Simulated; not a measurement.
# Ti2H: candidate structures, part 2 of 2

Which of 2 starting structures gives the lowest energy for Ti2H? Each is relaxed alike.

DFT r2SCAN, scalar-relativistic, plane waves, PAW. The steps go on from the part before.

### Step 8. Relaxing cell and atoms (candidate B)

input.yaml

```yaml
crystal:
  lattice:
    - [0.0, 2.6556815337, 2.6556815337]
    - [2.6556815337, 0.0, 2.6556815337]
    - [2.6556815337, 2.6556815337, 0.0]
  atoms:
    - { symbol: Ti, position: [0.25, 0.25, 0.25] }
    - { symbol: Ti, position: [0.75, 0.75, 0.75] }
    - { symbol: H, position: [0.0, 0.0, 0.0] }
basis:
  ecutwfc: 500
kpoints:
  mp_grid: { grid: [16, 16, 16] }
hamiltonian:
  xc: r2scan
scf:
  occupations: { method: gaussian, width: 0.1 }
output:
  forces: true
  stress: true
  eigenvalues: true
relax:
  adjacent_minimum: "off"
  f_tol: 0.01
  max_steps: 80
  cell: { stress_tol: 0.05 }
```

Run with:

```sh
> dft run input.yaml --threads 1 --pin off --max-ram 2560MiB --backend cpu --events-out ev --progress --plain --runs-dir out
```

Log:

```text
Warning: RAYON_NUM_THREADS=1 ignored (pool sized by the plan → 1); use --threads N
Engine: dft, aarch64-unknown-linux-gnu
Pseudopotentials: kind: paw
Pseudopotential: Ti, paw, valence charge 12, recommended cutoff 500 eV (meta_gga), Ti.paw
Pseudopotential: H, paw, valence charge 1, recommended cutoff 500 eV (meta_gga), H.paw
Functional definition: r2SCAN
  parameter k0 = 0.174
  parameter k1 = 0.065
  parameter a1 = 4.9479
  exchange = r2scan_x(k0 = k0, k1 = k1, a1 = a1)
  correlation = r2scan_c
Crystal: 3 atoms, lattice volume = 37.459 Å³
Basis set: ecut = 500 eV, 941 PW (Γ), exchange–correlation on 120×120×120 points (64 copies of the dense FFT grid, shifted against one another)
Bands: 17, of which v1, the nominal top of the filled ones, is band 13 counted from 1 (12 counted from 0)
Symmetry: 48 space group operations
Space group: Fm-3m (ITA 225), of the structure as read, at distance tolerance 3.3e-5 Å
k-points: 145 of 4096
Non-local potential: Ti, projectors of the file, l = 0: 3, l = 1: 2, l = 2: 3, l = 3: 1
Non-local potential: H, projectors of the file, l = 0: 2, l = 1: 1
PAW form: soft (Blöchl's): semilocal exchange-correlation on the pseudo side does not see the compensation charge
PAW frozen core: Ti, regenerated for the run's functional (the file was generated under x = pbe(κ = 0.804, μ = 0.2195149727645171), c = pbe(β = 0.06672455060314922))
PAW one-centre angular grid: Ti, 590 points (default); XC on 160 Gauss nodes
PAW one-centre angular grid: H, 302 points (default); XC on 160 Gauss nodes
Initial density: superposition of atomic densities (neutral atoms: chi_scale 0, normalization atom), corrected by the library's trained network
Initial wavefunctions: pseudopotential atomic-orbital guess
Functional: x = r2scan, c = r2scan; τ floored in thin density (d = 2e-4 eV/Å³)
SCF iter   1: F=—  HF=-5023.327651 eV  |F-HF|=—  |Δ(HF+E_count)|=         —  Δρ=9.19e-3  dr2=1.45e-2  dr2_τ=3.75e-2  ethr=1.77e-3  ⟨swp⟩=4.1  Hψ=10279  notcnv=0
preconditioner: auto → Kerker (q_TF=auto, 2.550 Å⁻¹)  [metal: Δε(μ)=0.002 eV  Ē_g=4.263 eV  σ=0.100 eV  W_gap=0.01  n_scr=14 (ndim 8)  ℏωp=18.2 eV  f_vac=0.000  D(μ)=3.92/eV (n_scr^D=58)]
SCF iter   2: F=—  HF=-5023.425526 eV  |F-HF|=—  |Δ(HF+E_count)|=   9.79e-2  Δρ=5.29e-3  dr2=4.42e-3  dr2_τ=5.34e-4  ethr=5.81e-5  ⟨swp⟩=2.0  Hψ=5825  notcnv=0  defer=16
SCF iter   3: F=—  HF=-5023.428230 eV  |F-HF|=—  |Δ(HF+E_count)|=   2.70e-3  Δρ=3.10e-3  dr2=1.86e-3  dr2_τ=1.24e-4  ethr=1.77e-5  ⟨swp⟩=1.9  Hψ=2584  notcnv=0  defer=16
SCF iter   4: F=—  HF=-5023.429122 eV  |F-HF|=—  |Δ(HF+E_count)|=   8.91e-4  Δρ=1.44e-3  dr2=3.84e-4  dr2_τ=3.13e-5  ethr=7.46e-6  ⟨swp⟩=2.0  Hψ=2674  notcnv=0  defer=16
SCF iter   5: F=—  HF=-5023.429399 eV  |F-HF|=—  |Δ(HF+E_count)|=   2.77e-4  Δρ=3.26e-4  dr2=2.26e-5  dr2_τ=1.67e-6  ethr=1.54e-6  ⟨swp⟩=2.0  Hψ=3065  notcnv=0  defer=16
SCF iter   6: F=—  HF=-5023.429417 eV  |F-HF|=—  |Δ(HF+E_count)|=   1.79e-5  Δρ=3.46e-5  dr2=3.93e-7  dr2_τ=2.30e-8  ethr=9.04e-8  ⟨swp⟩=2.1  Hψ=3304  notcnv=0  defer=16
SCF iter   7: F=-5023.429417 eV  HF=-5023.429417 eV  |F-HF|=2.72e-10  |Δ(HF+E_count)|=   1.32e-7  Δρ=4.25e-6  dr2=8.27e-9  dr2_τ=2.04e-10  ethr=4.00e-10  ⟨swp⟩=5.5  Hψ=9986  notcnv=0
SCF 1 converged in 7 iterations: F = -5023.429417 eV  dr2 = 8.27e-9
relax step   1: F+E_penalty+E_count = -5023.42941730 eV  Δ(F+E_penalty+E_count) = +0.000e0 eV  max|allowed force component| = 6.168e-18 eV/Å  Δτ_max = 0.0000 Å  P = -2.077 GPa  Ω = 37.459 Å³  (7 SCF iters, dr2 threshold 1.00e-7 eV, accepted)
Crystal: 3 atoms, lattice volume = 36.467 Å³
Initial density: handed on by an earlier stage of this run
Initial wavefunctions: those handed on with the density
iter 1 solved again at ethr=1.38e-6 eV; its pass at ethr=3.10e-3 eV (dr2=3.46e-4 eV) is discarded
SCF iter   1: F=—  HF=-5023.412180 eV  |F-HF|=—  |Δ(HF+E_count)|=         —  Δρ=1.37e-3  dr2=3.67e-4  dr2_τ=1.08e-2  ethr=1.38e-6  ⟨swp⟩=2.0  Hψ=16161  notcnv=0
preconditioner: auto → Kerker (q_TF=auto, 2.562 Å⁻¹)  [metal: Δε(μ)=0.020 eV  Ē_g=4.345 eV  σ=0.100 eV  W_gap=0.11  n_scr=14 (ndim 8)  ℏωp=18.4 eV  f_vac=0.000  D(μ)=3.80/eV (n_scr^D=58)]
SCF iter   2: F=—  HF=-5023.435053 eV  |F-HF|=—  |Δ(HF+E_count)|=   2.29e-2  Δρ=8.03e-4  dr2=1.43e-4  dr2_τ=2.00e-5  ethr=1.38e-6  ⟨swp⟩=2.1  Hψ=4376  notcnv=0
SCF iter   3: F=—  HF=-5023.435100 eV  |F-HF|=—  |Δ(HF+E_count)|=   4.66e-5  Δρ=4.94e-4  dr2=5.59e-5  dr2_τ=5.27e-6  ethr=5.71e-7  ⟨swp⟩=2.0  Hψ=3183  notcnv=0
SCF iter   4: F=—  HF=-5023.435130 eV  |F-HF|=—  |Δ(HF+E_count)|=   3.02e-5  Δρ=6.83e-5  dr2=7.67e-7  dr2_τ=6.04e-8  ethr=2.24e-7  ⟨swp⟩=3.0  Hψ=4415  notcnv=0
SCF iter   5: F=-5023.435131 eV  HF=-5023.435131 eV  |F-HF|=7.83e-8  |Δ(HF+E_count)|=   1.11e-6  Δρ=2.01e-5  dr2=9.81e-8  dr2_τ=3.78e-9  ethr=1.20e-9  ⟨swp⟩=5.2  Hψ=10211  notcnv=0
SCF 2 converged in 5 iterations: F = -5023.435131 eV  dr2 = 9.81e-8
relax step   2: F+E_penalty+E_count = -5023.43513130 eV  Δ(F+E_penalty+E_count) = -5.714e-3 eV  max|allowed force component| = 2.159e-17 eV/Å  Δτ_max = 0.0000 Å  P = +0.494 GPa  Ω = 36.467 Å³  energy of the carried Pulay correction = +6.478e-4 eV  (5 SCF iters, dr2 threshold 3.00e-7 eV, accepted)
Crystal: 3 atoms, lattice volume = 36.654 Å³
iter 1 solved again at ethr=3.53e-8 eV; its pass at ethr=3.10e-3 eV (dr2=8.81e-6 eV) is discarded
SCF iter   1: F=—  HF=-5023.434469 eV  |F-HF|=—  |Δ(HF+E_count)|=         —  Δρ=2.63e-4  dr2=1.40e-5  dr2_τ=3.99e-4  ethr=3.53e-8  ⟨swp⟩=2.0  Hψ=15757  notcnv=0
preconditioner: auto → Kerker (q_TF=auto, 2.560 Å⁻¹)  [metal: Δε(μ)=0.022 eV  Ē_g=4.311 eV  σ=0.100 eV  W_gap=0.12  n_scr=14 (ndim 8)  ℏωp=18.4 eV  f_vac=0.000  D(μ)=3.85/eV (n_scr^D=58)]
SCF iter   2: F=—  HF=-5023.435284 eV  |F-HF|=—  |Δ(HF+E_count)|=   8.15e-4  Δρ=1.58e-4  dr2=5.62e-6  dr2_τ=7.31e-7  ethr=3.53e-8  ⟨swp⟩=2.5  Hψ=4425  notcnv=0
SCF iter   3: F=—  HF=-5023.435286 eV  |F-HF|=—  |Δ(HF+E_count)|=   1.47e-6  Δρ=9.92e-5  dr2=2.27e-6  dr2_τ=2.10e-7  ethr=2.25e-8  ⟨swp⟩=1.9  Hψ=3029  notcnv=0
SCF iter   4: F=-5023.435287 eV  HF=-5023.435287 eV  |F-HF|=2.09e-8  |Δ(HF+E_count)|=   1.08e-6  Δρ=1.30e-5  dr2=2.62e-8  dr2_τ=2.95e-9  ethr=1.20e-9  ⟨swp⟩=2.4  Hψ=9189  notcnv=0
SCF 3 converged in 4 iterations: F = -5023.435287 eV  dr2 = 2.62e-8
relax step   3: F+E_penalty+E_count = -5023.43528683 eV  Δ(F+E_penalty+E_count) = -1.555e-4 eV  max|allowed force component| = 2.660e-17 eV/Å  Δτ_max = 0.0000 Å  P = -0.013 GPa  Ω = 36.654 Å³  energy of the carried Pulay correction = +5.246e-4 eV  (4 SCF iters, dr2 threshold 3.00e-7 eV, accepted)
Initial wavefunctions: pseudopotential atomic-orbital guess (no wavefunctions were taken with the density)
iter 1 solved again at ethr=2.64e-9 eV; its pass at ethr=3.10e-3 eV (dr2=6.60e-7 eV) is discarded
SCF iter   1: F=—  HF=-5023.434802 eV  |F-HF|=—  |Δ(HF+E_count)|=         —  Δρ=5.36e-5  dr2=1.27e-7  dr2_τ=1.20e-6  ethr=2.64e-9  ⟨swp⟩=2.9  Hψ=17146  notcnv=0
preconditioner: auto → Kerker (q_TF=auto, 2.560 Å⁻¹)  [metal: Δε(μ)=0.022 eV  Ē_g=4.314 eV  σ=0.100 eV  W_gap=0.12  n_scr=14 (ndim 8)  ℏωp=18.4 eV  f_vac=0.000  D(μ)=3.85/eV (n_scr^D=58)]
SCF iter   2: F=—  HF=-5023.434803 eV  |F-HF|=—  |Δ(HF+E_count)|=   3.93e-7  Δρ=2.91e-5  dr2=5.19e-8  dr2_τ=4.99e-8  ethr=5.10e-10  ⟨swp⟩=2.0  Hψ=4023  notcnv=0
SCF iter   3: F=—  HF=-5023.434803 eV  |F-HF|=—  |Δ(HF+E_count)|=   1.01e-7  Δρ=6.86e-6  dr2=5.07e-9  dr2_τ=2.16e-9  ethr=2.07e-10  ⟨swp⟩=2.7  Hψ=3805  notcnv=0
SCF iter   4: F=—  HF=-5023.434803 eV  |F-HF|=—  |Δ(HF+E_count)|=   8.88e-9  Δρ=1.42e-6  dr2=5.11e-10  dr2_τ=2.93e-11  ethr=2.03e-11  ⟨swp⟩=2.7  Hψ=4378  notcnv=0
SCF iter   5: F=-5023.434803 eV  HF=-5023.434803 eV  |F-HF|=3.64e-12  |Δ(HF+E_count)|=  4.59e-10  Δρ=2.60e-7  dr2=2.57e-11  dr2_τ=1.05e-12  ethr=1.00e-12  ⟨swp⟩=4.0  Hψ=10670  notcnv=0
SCF 4 converged in 5 iterations: F = -5023.434803 eV  dr2 = 2.57e-11
relax step   4: F+E_penalty+E_count = -5023.43480281 eV  Δ(F+E_penalty+E_count) = +4.840e-4 eV  max|allowed force component| = 2.313e-17 eV/Å  Δτ_max = 0.0000 Å  P = -0.025 GPa  Ω = 36.654 Å³  stress off target by 2.48e-2 GPa  SCF on the basis re-selected at this cell (its energy is not comparable with the rows above)  (5 SCF iters)
basis re-selected at this cell: Δ(F+E_penalty+E_count) = +4.840e-4 eV, ΔP = -0.011 GPa vs the last step (what re-selecting the basis moved, of the pressure what is left beyond the Pulay correction that the steps carried, after the strain that the cell walked since its last selection, with what the two solves' SCF thresholds leave and, on support functions, any second-order correction that the steps lacked; it is no measure of the basis error at this ecutwfc). This SCF's stress stands 2.48e-2 GPa from its target on what of the cell is left free (relax.cell.stress_tol is 5.00e-2 GPa) and its largest allowed force component is 2.31e-17 eV/Å (relax.f_tol is 1.00e-2 eV/Å): within both
SCF converged after 5 iterations
Free energy (F): -5023.434803 eV
Harris-Foulkes:  -5023.434803 eV  (|F-HF|=3.64e-12)
Internal energy: -5023.415562 eV  (E = F + TS)
E sigma→0 (E₀):  -5023.425183 eV
Entropy (-TS):   -0.019240 eV (-6.413 meV/atom)
Fermi energy:    13.102603 eV
--- Per-component energies (eV) ---
  E_band       = -336.392437
  E_kinetic    = 564.610942
  E_local      = -1716.438403  (includes V_loc(G=0)·N_el)
  E_nonlocal   = 21.475213
  E_hartree    = 710.415770
  E_xc         = -195.217620
  E_vxc        = -279.495713  (∫ρ·V_xc dr)
  E_paw        = -2117.472734  (= ΣΔE_a)
  E_vpaw       = -366.721332  (= ΣTr[D̂ρ^β])
  E_aug_tail   = -0.000202  (compensation charges beyond the density's cutoff)
  E_vtau       = 19.345345  (kinetic-family band-sum trace: ∫τ·v_τ [+ j·A + Jᵃ·Aᵃ] dr)
  E_ewald      = -2290.281614
  E_core_change = -0.506914  (= ΣΔE_core)
  E_smearing   = -0.019240  (= −TS)
  E_closure    = 0.000000  (closes the sum)
  Σ components = -5023.434803   (vs F -5023.434803, Δ=0.00e0)
--- Forces (eV/Å), atoms counted from 1 ---
  atom   1  Ti    -0.00000000     0.00000000     0.00000000
  atom   2  Ti     0.00000000    -0.00000000    -0.00000000
  atom   3  H     -0.00000000     0.00000000     0.00000000
  max |Σ_I F_I| component: 1.27e-17 eV/Å
--- Stress (GPa, compression-positive) ---
       -0.024801      -0.000000       0.000000
       -0.000000      -0.024801      -0.000000
        0.000000      -0.000000      -0.024801
  P = ⅓ Tr σ = -0.0248 GPa (-0.248 kbar)
--- Band table (eV; the first three rows and the last of 145) ---
  k-point 0: bands = ["-45.7288", "-45.3411", "-21.1296", "-21.1296", "-21.1296", "-20.4637", "-20.4637", "-20.4637", "4.3676", "11.5590", "11.5590", "11.6235", "11.6235", "11.6235", "15.6783", "17.3649", "17.3649"]
  k-point 1: bands = ["-45.7250", "-45.3447", "-21.1254", "-21.1239", "-21.1239", "-20.4731", "-20.4709", "-20.4709", "4.4308", "11.5090", "11.5942", "11.5942", "11.6771", "11.6771", "15.8835", "17.3040", "17.3238"]
  k-point 2: bands = ["-45.7136", "-45.3553", "-21.1129", "-21.1071", "-21.1071", "-20.5007", "-20.4921", "-20.4921", "4.6146", "11.2367", "11.7036", "11.7036", "11.8317", "11.8317", "16.4081", "17.1356", "17.1992"]
  k-point 144: bands = ["-45.5290", "-45.5290", "-21.3367", "-21.3276", "-20.8287", "-20.8287", "-20.3439", "-20.3432", "6.7069", "11.1393", "11.9830", "11.9830", "13.8279", "13.8279", "15.5694", "15.5694", "15.7412"]
--- Relaxed structure (3 steps of the walk, 3 accepted, 1 SCFs on fresh bases) ---
  F+E_penalty+E_count = -5023.43480281 eV   max|allowed force component| = 2.313e-17 eV/Å   (the final SCF, on the basis selected at the relaxed cell)
  cell:  # Å, volume = 36.6538 Å³
    - [1.2738430082238975e-34, 2.636510458294337, 2.636510458294337]
    - [2.636510458294337, -1.146458707401508e-34, 2.636510458294337]
    - [2.636510458294337, 2.636510458294337, -1.2738430082238975e-34]
  atoms:
    - { symbol: Ti, position: [0.25, 0.25, 0.25] }
    - { symbol: Ti, position: [0.75, 0.75, 0.75] }
    - { symbol: H, position: [4.994089374262985e-35, -4.7092299472586204e-35, -2.2623504216506968e-36] }
```

Wall time 47 s (1 thread of Arm Neoverse V1, shared host); peak memory 0.52 GiB.

Relaxation path:

| step | energy from step 1 (eV/cell) | largest force component (eV/Å) | pressure (GPa) | volume (Å³) |
| --- | --- | --- | --- | --- |
| 1 | 0.0000 | 0.0000 | -2.08 | 37.46 |
| 2 | -0.0057 | 0.0000 | 0.49 | 36.47 |
| 3 | -0.0059 | 0.0000 | -0.01 | 36.65 |
| 4 | -0.0054 | 0.0000 | -0.02 | 36.65 |

Step 1 is the start. Step 4 repeats the geometry before it on a plane-wave basis chosen anew for that cell, so its energy need not be comparable with the rows above.

Lengths and angles in the start's conventional setting:

|  | before | after | change |
| --- | --- | --- | --- |
| a (Å) | 5.311 | 5.273 | -0.7 % |
| b (Å) | 5.311 | 5.273 | -0.7 % |
| c (Å) | 5.311 | 5.273 | -0.7 % |
| volume (Å³/atom) | 12.49 | 12.22 | -2.2 % |
| shortest distance (Å) | 2.300 | 2.283 | -0.7 % |
| space group (0.01 Å) | Fm-3m | Fm-3m | same |

Forces and stress were held to the start's 48 operations: a distortion of lower symmetry was not tested.

### Step 9. What came out

This closing draws on all 2 parts.

Formation energies count from the elements, computed with the same settings in runs not shown here.

| candidate | start | space group at the end | atoms | volume (Å³/atom) | energy above the lowest (meV/atom) | gap on the mesh (eV) | formation energy (eV/atom) |
| --- | --- | --- | --- | --- | --- | --- | --- |
| A | structure listed in a database for this formula (Pn-3m, No. 224) | Pn-3m | 6 | 12.58 | 0.0 | 0.00 | -0.246 |
| B | fluorite type (Fm-3m, No. 225) | Fm-3m | 3 | 12.22 | 666.0 | 0.00 | +0.420 |

In words: A (Pn-3m) is lowest, 666 meV/atom under B. Other structures, not tried here, may lie lower. With -0.25 eV/atom the lowest lies under the elements, which doesn't yet make it stable against other compounds of them.
